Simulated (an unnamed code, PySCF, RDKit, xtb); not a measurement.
# C2HFLi−: a search for the lowest isomer, part 2 of 2

Only the formula C2HFLi− is given (charge -1). Aim: find the structure of lowest free energy at 298.15 K, then its properties.

xtb, the unnamed code and PySCF; isolated molecules.

## (12) Free energies and the winner

Energies in kcal/mol from c169; G adds the thermal terms to the CCSD(T)/def2-TZVPPD energy. The columns left of the relaxed level are at the tight-binding geometries, except for labels with r, relaxed at the screening level.

```
 label              SMILES     spin  r2SCAN-D4/def2-SVPD  B3LYP-D3(BJ)/def2-SVPD  HF/def2-TZVPPD  MP2/def2-TZVPPD  CCSD(T)/def2-TZVPPD     G  share at equilibrium     T1
  c169    [CH][C][Li][F] ‡  singlet                  0.0                     0.0             0.0              0.0                  0.0   0.0               100.0 %  0.015
  c621    [LiH][C][C][F] ‡  singlet                 86.4                    80.9            78.5             84.8                 80.7  77.7               < 0.1 %  0.014
c286ar  [F][C]1[Li][CH]1 ‡  singlet                 75.7                    83.3            95.0             90.3                 87.3  88.3               < 0.1 %  0.022
```

‡ marks the bonded skeleton alone, with all bonds drawn single: no Lewis structure was assigned that passes a check against the bond lengths.

Lowest found: c169, `[CH][C][Li][F]` ‡, a singlet of point group C∞v. Bond lengths: C1–C2 1.238 Å, C1–Li4 2.038 Å, F3–Li4 1.674 Å, C2–H5 1.072 Å. Angles: C2–C1–Li4 180.0°, C1–Li4–F3 180.0°, C1–C2–H5 180.0°.

```xyz
5

C     0.0000    0.0000   -0.4403
C     0.0000    0.0000   -1.6783
F     0.0000    0.0000    3.2719
Li    0.0000    0.0000    1.5975
H     0.0000    0.0000   -2.7507
```

‡ marks the bonded skeleton alone, with all bonds drawn single: no Lewis structure was assigned that passes a check against the bond lengths.

## (13) Density, orbitals and dipole (PBE0/def2-TZVPD)

Contents of input.yaml:

```yaml
crystal:
  periodic: [false, false, false]
  atoms:
    - symbol: C
      position_ang: [0.000000, 0.000000, -0.440338]
    - symbol: C
      position_ang: [0.000000, 0.000000, -1.678319]
    - symbol: F
      position_ang: [0.000000, 0.000000, 3.271879]
    - symbol: Li
      position_ang: [0.000000, 0.000000, 1.597498]
    - symbol: H
      position_ang: [0.000000, 0.000000, -2.750719]
basis:
  gaussian:
    orbitals: def2-TZVPD
total_charge: -1
hamiltonian:
  xc: {name: PBE0}
output: {forces: true, orbitals: {seedname: orbitals}}
```

Started as:

```console
$ dft run input.yaml --threads 1 --pin off --max-ram 2610MiB --events-out events.jsonl --progress --plain --runs-dir runs
```

The program printed (excerpt; [...] marks lines left out):

```text
Warning: RAYON_NUM_THREADS=1 ignored (pool sized by the plan → 1); use --threads N
Functional definition: PBE0
  name "PBE0"
[...]
761 factors; their error is unknown
[...]
mean field -5009.14804306 eV, -184.0827952600 hartree, gradient 5.0e-5 eV, S^2 0.000000; 0 other end points of the search recorded, 0 dependent functions left out
[...]
reference -5009.14809242 eV, -184.0827970739 hartree; 13, 13 occupied and 127, 127 virtual orbitals, 761 factors
Total energy: -5009.14809242 eV, -184.0827970739 hartree
Atom 0 at     0.000000     0.000000    -0.440338 Å, force    -0.000000     0.000000    -0.905855 eV/Å
Atom 1 at     0.000000     0.000000    -1.678319 Å, force     0.000000     0.000000     0.734348 eV/Å
Atom 2 at     0.000000     0.000000     3.271879 Å, force     0.000000    -0.000000    -0.090896 eV/Å
Atom 3 at     0.000000     0.000000     1.597498 Å, force    -0.000000    -0.000000     0.102328 eV/Å
Atom 4 at     0.000000     0.000000    -2.750719 Å, force    -0.000000    -0.000000     0.160075 eV/Å
Dipole moment:     0.000000    -0.000000    -0.585072 e Å
```

Run time: 3.9 s. Hardware: 1 thread of Arm Neoverse V1, shared host.

## (14) Frequencies after a tight-binding relaxation (GFN2-xTB)

Contents of start.xyz:

```xyz
5
c169
C      0.000000     0.000000    -0.440338
C      0.000000     0.000000    -1.678319
F      0.000000     0.000000     3.271879
Li     0.000000     0.000000     1.597498
H      0.000000     0.000000    -2.750719
```

Started as:

```console
$ xtb start.xyz --gfn 2 --ohess tight --chrg -1
```

The program printed (excerpt; [...] marks lines left out):

```text
* xtb version 6.7.1
[...]
          :  # basis functions                  17          :
[...]
          :  # electrons                        18          :
[...]
          :  Hamiltonian                  GFN2-xTB          :
[...]
          :  net charge                         -1          :
          :  unpaired electrons                  0          :
[...]
   *** convergence criteria satisfied after 11 iterations ***
[...]
   *** GEOMETRY OPTIMIZATION CONVERGED AFTER 7 ITERATIONS ***
[...]
   *** convergence criteria satisfied after 3 iterations ***
[...]
         ::                     SUMMARY                     ::
         :::::::::::::::::::::::::::::::::::::::::::::::::::::
         :: total energy              -9.972127371912 Eh    ::
         :: gradient norm              0.000042973297 Eh/a0 ::
         :: HOMO-LUMO gap              6.228637732093 eV    ::
         ::.................................................::
         :: SCC energy               -10.110607390168 Eh    ::
         :: -> isotropic ES            0.192800797103 Eh    ::
         :: -> anisotropic ES          0.017435772927 Eh    ::
         :: -> anisotropic XC          0.009419110397 Eh    ::
         :: -> dispersion             -0.001632559161 Eh    ::
         :: repulsion energy           0.138480018256 Eh    ::
         :: add. restraining           0.000000000000 Eh    ::
         :: total charge              -1.000000000000 e     ::
         :::::::::::::::::::::::::::::::::::::::::::::::::::::
[...]
         9        2.0000           -0.1458345              -3.9684 (HOMO)
        10                          0.0830637               2.2603 (LUMO)
[...]
     #   Z          covCN         q      C6AA      α(0)
     1   6          1.745    -0.348    42.399    10.532
     2   6          1.915    -0.174    36.103     9.704
     3   9          0.604    -0.682    17.702     4.963
     4   3          1.376     0.307    38.478    18.764
     5   1          0.926    -0.102     5.640     3.714
[...]
          | TOTAL ENERGY               -9.972127371912 Eh   |
          | TOTAL ENTHALPY             -9.947121167151 Eh   |
          | TOTAL FREE ENERGY          -9.981308045059 Eh   |
          | GRADIENT NORM               0.000042971544 Eh/α |
[...]
```

## (15) Electronic excitations (TD-B3LYP/def2-SVPD)

An in-house driver calls PySCF's response routines at TD-B3LYP/def2-SVPD; it has no typed input.

The program printed:

```text
coarse grid: 4952 points
cycle   1  E = -183.9083683538  dE = -7.567e-02  |g| = 8.636e-01  |ddm| = 3.846e+00
cycle   2  E = -183.0938570339  dE =  8.145e-01  |g| = 2.208e+00  |ddm| = 2.996e+00
cycle   3  E = -184.0727217862  dE = -9.789e-01  |g| = 2.071e-01  |ddm| = 2.298e+00
cycle   4  E = -184.0819229333  dE = -9.201e-03  |g| = 1.222e-01  |ddm| = 3.607e-01
cycle   5  E = -184.0843543733  dE = -2.431e-03  |g| = 7.189e-02  |ddm| = 1.595e-01
cycle   6  E = -184.0857245768  dE = -1.370e-03  |g| = 8.391e-03  |ddm| = 9.935e-02
cycle   7  E = -184.0857371707  dE = -1.259e-05  |g| = 5.178e-04  |ddm| = 6.283e-03
cycle   8  E = -184.0857372311  dE = -6.044e-08  |g| = 5.801e-05  |ddm| = 1.635e-03
final grid: 50240 points
cycle   9  E = -184.1132141974  dE = -2.965e-04  |g| = 6.882e-03  |ddm| = 8.436e-02
cycle  10  E = -184.1132042137  dE =  9.984e-06  |g| = 9.920e-03  |ddm| = 1.714e-02
cycle  11  E = -184.1132221162  dE = -1.790e-05  |g| = 2.214e-03  |ddm| = 9.105e-03
cycle  12  E = -184.1132228610  dE = -7.448e-07  |g| = 1.097e-03  |ddm| = 3.458e-03
cycle  13  E = -184.1132231637  dE = -3.027e-07  |g| = 2.572e-04  |ddm| = 1.658e-03
cycle  14  E = -184.1132231792  dE = -1.550e-08  |g| = 7.747e-05  |ddm| = 3.073e-04
cycle  15  E = -184.1132231810  dE = -1.732e-09  |g| = 1.885e-06  |ddm| = 9.671e-05
cycle  16  E = -184.1132231810  dE = -1.222e-12  |g| = 8.303e-07  |ddm| = 9.959e-06
converged SCF energy = -184.1132231810

Static polarisability (au): isotropic 44.359, principal 37.442 37.442 58.192

Singlet excitations
state   eV       nm        f      main configurations
  1   4.8648    254.9   0.04322   H->L 0.96
  2   4.8648    254.9   0.04322   H-1->L 0.96
  3   5.4066    229.3   0.00000   H-1->L+1 0.25, H->L+2 0.25, H->L+1 0.21
  4   5.4118    229.1   0.00000   H->L+2 0.47, H-1->L+1 0.47
  5   5.4118    229.1   0.00000   H-1->L+2 0.47, H->L+1 0.47
  6   5.6085    221.1   0.01797   H-1->L+3 0.82, H->L+3 0.09
  7   5.6085    221.1   0.01797   H->L+3 0.82, H-1->L+3 0.09
  8   5.7323    216.3   0.00291   H-2->L 0.69

Triplet excitations (Tamm-Dancoff, eV): 4.8293 4.8468 4.8468
```

The roots found:

| excited state | energy (eV) | strength |
| --- | --- | --- |
| 1 | 4.865 | 0.0432 |
| 2 | 4.865 | 0.0432 |
| 3 | 5.407 | 0.0000 |
| 4 | 5.412 | 0.0000 |
| 5 | 5.412 | 0.0000 |
| 6 | 5.609 | 0.0180 |
| 7 | 5.609 | 0.0180 |
| 8 | 5.732 | 0.0029 |

## (16) NMR shieldings (GIAO PBE0/pcSseg-1)

An in-house driver calls PySCF's response routines at GIAO PBE0/pcSseg-1; it has no typed input.

The program printed:

```text
coarse grid: 4952 points
cycle   1  E = -183.7926658215  dE = -7.023e-02  |g| = 8.961e-01  |ddm| = 1.832e+00
cycle   2  E = -183.3435448030  dE =  4.491e-01  |g| = 1.801e+00  |ddm| = 2.051e+00
cycle   3  E = -183.9519588605  dE = -6.084e-01  |g| = 1.780e-01  |ddm| = 1.450e+00
cycle   4  E = -183.9591695059  dE = -7.211e-03  |g| = 6.186e-02  |ddm| = 1.849e-01
cycle   5  E = -183.9600211376  dE = -8.516e-04  |g| = 2.323e-02  |ddm| = 5.502e-02
cycle   6  E = -183.9601362128  dE = -1.151e-04  |g| = 1.006e-02  |ddm| = 2.227e-02
cycle   7  E = -183.9601596649  dE = -2.345e-05  |g| = 5.720e-04  |ddm| = 7.694e-03
cycle   8  E = -183.9601597501  dE = -8.522e-08  |g| = 5.125e-05  |ddm| = 1.094e-03
final grid: 50240 points
cycle   9  E = -183.9848219273  dE = -3.149e-04  |g| = 5.675e-03  |ddm| = 3.615e-02
cycle  10  E = -183.9848204198  dE =  1.507e-06  |g| = 5.867e-03  |ddm| = 9.406e-03
cycle  11  E = -183.9848275360  dE = -7.116e-06  |g| = 2.616e-03  |ddm| = 5.962e-03
cycle  12  E = -183.9848290485  dE = -1.512e-06  |g| = 8.702e-04  |ddm| = 2.383e-03
cycle  13  E = -183.9848292372  dE = -1.887e-07  |g| = 1.908e-04  |ddm| = 6.975e-04
cycle  14  E = -183.9848292423  dE = -5.107e-09  |g| = 6.310e-05  |ddm| = 1.456e-04
cycle  15  E = -183.9848292431  dE = -7.354e-10  |g| = 1.606e-06  |ddm| = 4.254e-05
converged SCF energy = -183.9848292431

GIAO shielding tensors (ppm)
atom      isotropic    diamagn.    paramagn.     s11        s22        s33       span
  0 C       50.399     253.351    -202.952    -64.382    -64.382    279.962    344.344
  1 C       97.914     265.340    -167.426      5.836      5.836    282.070    276.233
  2 F      351.549     477.550    -126.001    286.055    286.055    482.538    196.483
  3 Li      90.734     100.411      -9.677     80.124     80.124    111.954     31.831
  4 H       30.897      33.561      -2.664     25.032     25.032     42.627     17.595
```

Isotropic shieldings (absolute, not shifts):

```
atoms  shielding (ppm)
   C1             50.4
   C2             97.9
   F3            351.5
  Li4             90.7
   H5            30.90
```

## (17) One electron fewer at the same geometry (PBE0/def2-TZVPD)

Contents of input.yaml:

```yaml
crystal:
  periodic: [false, false, false]
  atoms:
    - {symbol: C, position_ang: [0.000000, 0.000000, -0.440338]}
    - {symbol: C, position_ang: [0.000000, 0.000000, -1.678319]}
    - {symbol: F, position_ang: [0.000000, 0.000000, 3.271879]}
    - {symbol: Li, position_ang: [0.000000, 0.000000, 1.597498]}
    - {symbol: H, position_ang: [0.000000, 0.000000, -2.750719]}
basis:
  gaussian:
    orbitals: def2-TZVPD
hamiltonian:
  xc: pbe0
magnetization:
  spin_polarized: true
  initial_magnetization: 1
```

Started as:

```console
$ dft run input.yaml --threads 1 --pin off --max-ram 2610MiB --events-out events.jsonl --progress --plain --runs-dir runs
```

The program printed:

```text
Warning: RAYON_NUM_THREADS=1 ignored (pool sized by the plan → 1); use --threads N
Functional definition: PBE0
  name "PBE0"
  parameter a = 0.25
  parameter kappa = 0.804
  parameter beta = 0.06672455060314922
  exchange = (1 - a)*pbe_x(kappa = kappa, mu = beta*pi^2/3) + a*exact_x
  correlation = pbe_c(beta = beta)
761 factors; their error is unknown
mean field evaluation 1: about -4998.7550 eV, gradient 3.9e1 eV
mean field evaluation 2: about -4773.0214 eV, gradient 1.9e2 eV
mean field evaluation 4: about -4995.6673 eV, gradient 4.0e1 eV
mean field evaluation 8: about -5002.5768 eV, gradient 1.9e1 eV
mean field evaluation 16: about -5004.3914 eV, gradient 3.6e-3 eV
mean field evaluation 32: about -5003.2018 eV, gradient 1.3e1 eV
mean field -5004.39144327 eV, -183.9079934419 hartree, gradient 4.3e-6 eV, S^2 0.756539; 3 other end points of the search recorded, 0 dependent functions left out
reference -5004.39147850 eV, -183.9079947366 hartree; 13, 12 occupied and 127, 128 virtual orbitals, 761 factors
Total energy: -5004.39147850 eV, -183.9079947366 hartree
```

Run time: 16 s. Hardware: 1 thread of Arm Neoverse V1, shared host.

Difference from the parent: 4.76 eV.

## (18) The triplet at the same geometry (PBE0/def2-TZVPD)

Changes to input.yaml since step 17:

```diff
@@ -11,6 +11,7 @@
     orbitals: def2-TZVPD
-hamiltonian:
-  xc: pbe0
+total_charge: -1
 magnetization:
   spin_polarized: true
-  initial_magnetization: 1
+  initial_magnetization: 2
+hamiltonian:
+  xc: {name: PBE0}
```

Started as:

```console
$ dft run input.yaml --threads 1 --pin off --max-ram 2610MiB --events-out events.jsonl --progress --plain --runs-dir runs
```

The program printed (excerpt; [...] marks lines left out):

```text
Warning: RAYON_NUM_THREADS=1 ignored (pool sized by the plan → 1); use --threads N
Functional definition: PBE0
  name "PBE0"
[...]
761 factors; their error is unknown
[...]
mean field -5004.20390044 eV, -183.9011013699 hartree, gradient 4.6e-6 eV, S^2 2.006541; 15 other end points of the search recorded, 0 dependent functions left out
reference -5004.20394780 eV, -183.9011031103 hartree; 14, 12 occupied and 126, 128 virtual orbitals, 761 factors
Total energy: -5004.20394780 eV, -183.9011031103 hartree
```

It took 69 s on 1 thread of Arm Neoverse V1, shared host; peak memory 0.37 GiB.

It lies 4.94 eV above the singlet.

## (19) Stability of the closed-shell solution (PBE0/def2-SVP)

Contents of calc.py:

```python
from pyscf import gto, dft

mol = gto.M(
    atom='''
C    0.000000   0.000000  -0.440338
C    0.000000   0.000000  -1.678319
F    0.000000   0.000000   3.271879
Li   0.000000   0.000000   1.597498
H    0.000000   0.000000  -2.750719
''',
    verbose=3,
    max_memory=1860,
    charge=-1,
    basis='def2-svp',
)

mf = dft.RKS(mol)
mf.xc = 'pbe0'
mf = mf.density_fit(auxbasis='def2-universal-jkfit')
mf.grids.level = 3
mf.max_cycle = 100
mf.kernel()
if not mf.converged:
    mf = mf.newton().run(mf.mo_coeff, mf.mo_occ)

etot = mf.e_tot
print('Final energy', etot)
mo_i, mo_e, stable_i, stable_e = mf.stability(internal=True, external=True, return_status=True)
print('stable: internal', stable_i, 'external', stable_e)
```

Started as:

```console
$ OMP_NUM_THREADS=1 python calc.py
```

The program printed:

```text
converged SCF energy = -183.845622029981
Final energy -183.84562202998126
<class 'pyscf.df.df_jk.DFRKS'> wavefunction is stable in the internal stability analysis
<class 'pyscf.df.df_jk.DFRKS'> wavefunction is stable in the real -> complex stability analysis
<class 'pyscf.df.df_jk.DFRKS'> wavefunction is stable in the RHF/RKS -> UHF/UKS stability analysis
stable: internal True external True
```

## (20) Summary of results

The summary covers parts 1 to 2.

| quantity | value |
| --- | --- |
| lowest structure found | [CH][C][Li][F] ‡, singlet, C∞v |
| next finalist | [LiH][C][C][F] ‡, singlet, 77.7 kcal/mol higher in G |
| share at equilibrium, among the finalists | 100.0 % |
| funnel | 14 starts, 4 minima at GFN2-xTB, 7 screening runs, 2 rescued, 3 relaxed, 3 ranked |
| harmonic wavenumbers, lowest and highest (B3LYP-D3(BJ)/def2-SVPD) | 74 and 3419 cm⁻¹ |
| rotational constants, same geometry | 0.07489 cm⁻¹ |
| HOMO energy (PBE0/def2-TZVPD) | -2.51 eV |
| LUMO energy (PBE0/def2-TZVPD) | 3.58 eV |
| HOMO–LUMO gap (to an unbound level, set by the basis) (PBE0/def2-TZVPD) | 6.08 eV |
| lowest excitation (TD-B3LYP/def2-SVPD) | 4.86 eV (f = 0.043) |
| lowest triplet excitation, same level, Tamm-Dancoff | 4.83 eV |
| vertical detachment energy | 4.76 eV |
| vertical triplet less singlet | +4.94 eV |

The search ends on `[CH][C][Li][F]` ‡. Among the finalists first place is clear (77.7 kcal/mol); structures outside the list aren't covered. r2SCAN-D4/def2-SVPD, B3LYP-D3(BJ)/def2-SVPD, HF/def2-TZVPPD and MP2/def2-TZVPPD already put its bonding pattern lowest among the structures in one piece. A large T1 diagnostic among the finalists warns that one reference determinant may not suffice. It concerns: the finalist [F][C]1[Li][CH]1 ‡ (singlet). In an anion, excitations above the detachment energy lie in the continuum and hang on the basis, so they needn't be bound states. The search is not exhaustive (a finite list of starts, one conformer a finalist), so a lower isomer can't be ruled out.

‡ marks the bonded skeleton alone, with all bonds drawn single: no Lewis structure was assigned that passes a check against the bond lengths.
